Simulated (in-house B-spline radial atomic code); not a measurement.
# O⁷⁺: excited configurations

How much energy does it take to promote electrons of O⁷⁺ to other shells? Each configuration is solved by itself and compared with the reference.

The numbers are computed with in-house B-spline radial atomic code version 1 (Dirac-Hartree-Fock, average of configuration, Fermi nucleus, basis-set limit), except any that are marked as measured or tabulated.

**1. Starting point**

| Property | Result |
| --- | --- |
| element | oxygen (Z = 8) |
| charge | +7 |
| electrons | 1 |
| configuration | 1s1 |
| Hamiltonian | Dirac-Coulomb |
| nucleus | Fermi, rms radius 2.699 fm |

Input settings:

```ini
Z = 8
electrons = 1.0
configuration = 1s1
hamiltonian = dirac
method = hf
spin_polarised = False
nucleus = fermi
rms_radius = 2.6991
mass_number = 16
atomic_mass = 15.99491461926
speed_of_light = 137.035999084
```

From the earlier run of the reference: total energy -32.027304 hartree. Levels, eight at most:

| orbital | occupation | energy (eV) | <r> (bohr) |
| --- | --- | --- | --- |
| 1s1/2 | 1 | -871.51 | 0.1873 |

**2. 4s1**

Settings: those of step 1 with these lines changed.

```diff
@@ -2,3 +2,3 @@
 electrons = 1.0
-configuration = 1s1
+configuration = 4s1
 hamiltonian = dirac
```

Results of the run (chosen fields of its result record, rounded):

```text
status: converged
scf [iteration, energy, orbital gradient]:
  - [1, -2.00138647187, 8.22e-13]
  - [2, -2.00138647187, 2.28e-12]
energy [hartree]: {"total": -2.00138647187, "kinetic": 2.00416351464, "nuclear": -4.00554998651}
qed [hartree]: {"self_energy": 4.338645e-05, "uehling": -2.000178e-06, "wichmann_kroll": 1.218571e-09}
recoil [hartree]: 6.864184e-05
total_with_corrections [hartree]: -2.00127644254
orbitals [hartree, bohr; first row names the columns]:
  - ["name", "occ", "eps", "<r>"]
  - ["4s1/2", 1.0, -2.0013865, 2.9978]
sum_r [bohr^k]: {"-1": 0.5006938, "1": 2.997769, "2": 10.11044}
energy_minus_base [hartree]: 30.0259175
energy_minus_base_with_corrections [hartree]: 30.0224464
```

It took 0.06 s on 1 thread, shared host.

energy_minus_base is the energy less that of the reference run.

**3. Run with 5g1**

Settings: those of step 2 with these lines changed.

```diff
@@ -2,3 +2,3 @@
 electrons = 1.0
-configuration = 4s1
+configuration = 5g1
 hamiltonian = dirac
```

Main fields:

```text
status: converged
scf [iteration, energy, orbital gradient]:
  - [1, -1.28006301723, 1.78e-13]
  - [2, -1.28006301723, 1.35e-13]
energy [hartree]: {"total": -1.28006301723, "kinetic": 1.28018906556, "nuclear": -2.56025208279}
qed [hartree]: {"self_energy": 1.521271e-10, "uehling": -9.443705e-23, "wichmann_kroll": 1.183882e-17}
recoil [hartree]: 4.390251e-05
total_with_corrections [hartree]: -1.28001911457
orbitals [hartree, bohr; first row names the columns]:
  - ["name", "occ", "eps", "<r>"]
  - ["5g7/2", 0.44444, -1.2800873, 3.4371]
  - ["5g9/2", 0.55556, -1.2800436, 3.4373]
sum_r [bohr^k]: {"-1": 0.3200315, "1": 3.437199, "2": 12.88848}
energy_minus_base [hartree]: 30.7472409
energy_minus_base_with_corrections [hartree]: 30.7437038
```

It took 0.1 s on 1 thread, shared host.

**4. Configuration 3d1**

Settings: those of step 3 with these lines changed.

```diff
@@ -2,3 +2,3 @@
 electrons = 1.0
-configuration = 5g1
+configuration = 3d1
 hamiltonian = dirac
```

Main fields:

```text
status: converged
scf [iteration, energy, orbital gradient]:
  - [1, -3.55616166067, 1.89e-13]
  - [2, -3.55616166067, 4.57e-13]
energy [hartree]: {"total": -3.55616166067, "kinetic": 3.55737431708, "nuclear": -7.11353597776, "exact_exchange": 6.93889390391e-18}
qed [hartree]: {"self_energy": 2.464423e-07, "uehling": -1.046705e-13, "wichmann_kroll": 6.479341e-15}
recoil [hartree]: 0.0001219662
total_with_corrections [hartree]: -3.55603944804
orbitals [hartree, bohr; first row names the columns]:
  - ["name", "occ", "eps", "<r>"]
  - ["3d3/2", 0.4, -3.5565658, 1.3119]
  - ["3d5/2", 0.6, -3.5558922, 1.3123]
sum_r [bohr^k]: {"-1": 0.889192, "1": 1.312135, "2": 1.967736}
energy_minus_base [hartree]: 28.4711423
energy_minus_base_with_corrections [hartree]: 28.4676834
```

Run time: 0.11 s. Hardware: 1 thread, shared host.

**5. Run with 5s1**

Settings: those of step 4 with these lines changed.

```diff
@@ -2,3 +2,3 @@
 electrons = 1.0
-configuration = 3d1
+configuration = 5s1
 hamiltonian = dirac
```

Main fields:

```text
status: converged
scf [iteration, energy, orbital gradient]:
  - [1, -1.2807425125, 1.25e-12]
  - [2, -1.2807425125, 8.32e-13]
energy [hartree]: {"total": -1.2807425125, "kinetic": 1.28222946241, "nuclear": -2.56297197492, "coulomb": -1.38777878078e-17}
qed [hartree]: {"self_energy": 2.220918e-05, "uehling": -1.023982e-06, "wichmann_kroll": 6.23832e-10}
recoil [hartree]: 4.392581e-05
total_with_corrections [hartree]: -1.28067740087
orbitals [hartree, bohr; first row names the columns]:
  - ["name", "occ", "eps", "<r>"]
  - ["5s1/2", 1.0, -1.2807425, 4.6846]
sum_r [bohr^k]: {"-1": 0.3203715, "1": 4.684628, "2": 24.57999}
energy_minus_base [hartree]: 30.7465614
energy_minus_base_with_corrections [hartree]: 30.7430455
```

Wall time 0.07 s (1 thread, shared host).

**6. Configuration 5d1**

Settings: those of step 5 with these lines changed.

```diff
@@ -2,3 +2,3 @@
 electrons = 1.0
-configuration = 5s1
+configuration = 5d1
 hamiltonian = dirac
```

Main fields:

```text
status: converged
scf [iteration, energy, orbital gradient]:
  - [1, -1.28021817029, 3.51e-13]
  - [2, -1.28021817029, 2.1e-13]
energy [hartree]: {"total": -1.28021817029, "kinetic": 1.28065465144, "nuclear": -2.56087282173, "coulomb": 1.38777878078e-17, "exact_exchange": 1.73472347598e-18}
qed [hartree]: {"self_energy": 6.624663e-08, "uehling": -3.692912e-14, "wichmann_kroll": 1.948044e-15}
recoil [hartree]: 4.390783e-05
total_with_corrections [hartree]: -1.28017419622
orbitals [hartree, bohr; first row names the columns]:
  - ["name", "occ", "eps", "<r>"]
  - ["5d3/2", 0.4, -1.2803055, 4.3112]
  - ["5d5/2", 0.6, -1.28016, 4.3118]
sum_r [bohr^k]: {"-1": 0.3201091, "1": 4.311572, "2": 21.08522}
energy_minus_base [hartree]: 30.7470858
energy_minus_base_with_corrections [hartree]: 30.7435487
```

Run time: 0.1 s. Hardware: 1 thread, shared host.

**7. Configuration 5p1**

Settings: those of step 6 with these lines changed.

```diff
@@ -2,3 +2,3 @@
 electrons = 1.0
-configuration = 5d1
+configuration = 5p1
 hamiltonian = dirac
```

Main fields:

```text
status: converged
scf [iteration, energy, orbital gradient]:
  - [1, -1.28045116561, 8.07e-13]
  - [2, -1.28045116561, 5.09e-13]
energy [hartree]: {"total": -1.28045116561, "kinetic": 1.28135429159, "nuclear": -2.5618054572, "coulomb": 1.38777878078e-17}
qed [hartree]: {"self_energy": 2.665677e-07, "uehling": -5.270323e-10, "wichmann_kroll": 5.10777e-13}
recoil [hartree]: 4.391582e-05
total_with_corrections [hartree]: -1.28040698375
orbitals [hartree, bohr; first row names the columns]:
  - ["name", "occ", "eps", "<r>"]
  - ["5p1/2", 0.33333, -1.2807426, 4.5596]
  - ["5p3/2", 0.66667, -1.2803055, 4.5612]
sum_r [bohr^k]: {"-1": 0.3202257, "1": 4.560702, "2": 23.41974}
energy_minus_base [hartree]: 30.7468528
energy_minus_base_with_corrections [hartree]: 30.7433159
```

Run time: 0.11 s. Hardware: 1 thread, shared host.

**8. Configuration 4d1**

Settings: those of step 7 with these lines changed.

```diff
@@ -2,3 +2,3 @@
 electrons = 1.0
-configuration = 5p1
+configuration = 4d1
 hamiltonian = dirac
```

Main fields:

```text
status: converged
scf [iteration, energy, orbital gradient]:
  - [1, -2.00036223299, 2.74e-13]
  - [2, -2.00036223299, 5.28e-13]
energy [hartree]: {"total": -2.00036223299, "kinetic": 2.00108694114, "nuclear": -4.00144917413, "coulomb": -2.77555756156e-17}
qed [hartree]: {"self_energy": 1.223319e-07, "uehling": -6.288602e-14, "wichmann_kroll": 3.465528e-15}
recoil [hartree]: 6.860671e-05
total_with_corrections [hartree]: -2.00029350395
orbitals [hartree, bohr; first row names the columns]:
  - ["name", "occ", "eps", "<r>"]
  - ["4d3/2", 0.4, -2.0005328, 2.6241]
  - ["4d5/2", 0.6, -2.0002486, 2.6245]
sum_r [bohr^k]: {"-1": 0.5001811, "1": 2.624344, "2": 7.871344}
energy_minus_base [hartree]: 30.0269417
energy_minus_base_with_corrections [hartree]: 30.0234294
```

Run time: 0.11 s. Hardware: 1 thread, shared host.

Radial density 4πr²n(r) and radial functions P(r) = rR(r):

| r (bohr) | 4πr²n | 4d5/2 |
| --- | --- | --- |
| 0.0120 | 5.578e-10 | 0.0000 |
| 0.0171 | 3.433e-09 | 0.0000 |
| 0.0242 | 2.237e-08 | 0.0001 |
| 0.0343 | 1.556e-07 | 0.0004 |
| 0.0487 | 1.119e-06 | 0.0010 |
| 0.0691 | 7.951e-06 | 0.0028 |
| 0.0979 | 5.423e-05 | 0.0073 |
| 0.139 | 0.0003525 | 0.0187 |
| 0.197 | 0.002068 | 0.0454 |
| 0.279 | 0.01053 | 0.1025 |
| 0.396 | 0.04400 | 0.2096 |
| 0.562 | 0.1335 | 0.3652 |
| 0.796 | 0.2378 | 0.4876 |
| 1.13 | 0.1411 | 0.3756 |
| 1.60 | 0.01282 | -0.1130 |
| 2.27 | 0.4209 | -0.6487 |
| 3.22 | 0.3822 | -0.6183 |
| 4.57 | 0.04490 | -0.2119 |
| 6.48 | 0.0004613 | -0.0215 |
| 9.19 | 1.756e-07 | -0.0004 |

On the record's full grid the radial density has clear maxima near r = 0.80, 2.7 bohr.

**9. All configurations in order**

| net move | configuration | energy above the reference (eV) | with Breit, QED, recoil (eV) | largest <r> (bohr) |
| --- | --- | --- | --- | --- |
| 1s → 3d | 3d1 | 774.74 | 774.65 | 1.31 |
| 1s → 4s | 4s1 | 817.05 | 816.95 | 3.00 |
| 1s → 4d | 4d1 | 817.07 | 816.98 | 2.62 |
| 1s → 5s | 5s1 | 836.66 | 836.56 | 4.68 |
| 1s → 5p | 5p1 | 836.66 | 836.57 | 4.56 |
| 1s → 5d | 5d1 | 836.67 | 836.57 | 4.31 |
| 1s → 5g | 5g1 | 836.68 | 836.58 | 3.44 |

Quantum defects of the promoted electron, δ = n − ζ/√(−2ε) with ζ = 8 and ε its orbital energy in hartree:

| promotion | δ |
| --- | --- |
| 1s → 3d | 0.000 |
| 1s → 4s | 0.001 |
| 1s → 4d | 0.000 |
| 1s → 5s | 0.001 |
| 1s → 5p | 0.001 |
| 1s → 5d | 0.000 |
| 1s → 5g | 0.000 |

What this shows: At the bottom stands 1s → 3d (774.74 eV), at the top 1s → 5g (836.68 eV). 
